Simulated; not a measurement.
What does this script print? It uses the DFT code, driven from Python.

`c2h5io2_ip.py`
```python
# -*- coding: utf-8 -*-
"""Vertical ionisation energy of C2H5IO2."""

import dft as az


def single_point(molecule, charge=0, unpaired=0):
    calc = (
        molecule.calculation()
        .basis(gaussian="def2-SVP")
        .functional("cam_b3lyp")
    )
    if charge:
        calc = calc.charge(charge)
    if unpaired:
        calc = calc.spin("collinear", total=unpaired)
    report = calc.run(threads=1, backend="cpu").report
    if report["published_state_doubts"]:
        print("  doubts:", report["published_state_doubts"])
    return report["free_energy_ev"]

GEOMETRY = """
C    -0.78890   -0.77630    0.18650
C     0.16350    0.36520   -0.12250
O     0.72970    0.83550    1.05330
O     1.27300   -0.12410   -0.94080
I    -0.68980    1.99000   -1.12770
H    -1.63130   -0.36840    0.84390
H    -1.26630   -1.12060   -0.73770
H    -0.30730   -1.55970    0.66390
H     1.07650    0.05500    1.57060
H     1.52400    0.65220   -1.38650
"""

geometry = az.Crystal.molecule()
for line in GEOMETRY.strip().splitlines():
    symbol, *xyz = line.split()
    geometry = geometry.atom(symbol, [float(v) for v in xyz])

# total-energy differences at one geometry
parent = single_point(geometry, 0, 0)
cation = single_point(geometry, 1, 1)
print(f"E(N)   = {parent:.5f} eV")
print(f"E(N-1) = {cation:.5f} eV  (1 unpaired)")
print(f"vertical ionisation energy {cation - parent:.3f} eV")
```

```console
$ python c2h5io2_ip.py
E(N)   = -14342.56771 eV
E(N-1) = -14332.68103 eV  (1 unpaired)
vertical ionisation energy 9.887 eV
```

At this unrelaxed geometry removing an electron costs 9.89 eV.

What to keep in mind:
- Total energies depend on the basis set; only differences at equal settings carry meaning.
- The geometry is a force-field or estimated start, not a minimum of this method, and the basis set is short of its limit. All parts are taken at fixed geometry, without zero-point energy. At an unrelaxed start these energies can be a whole eV from those at the minimum, and a small affinity can change sign.
- def2 sets replace the cores of elements past krypton by effective core potentials.
- Timing: 32 s on 1 thread of Arm Neoverse V1, on a shared host, peak memory 0.48 GiB.
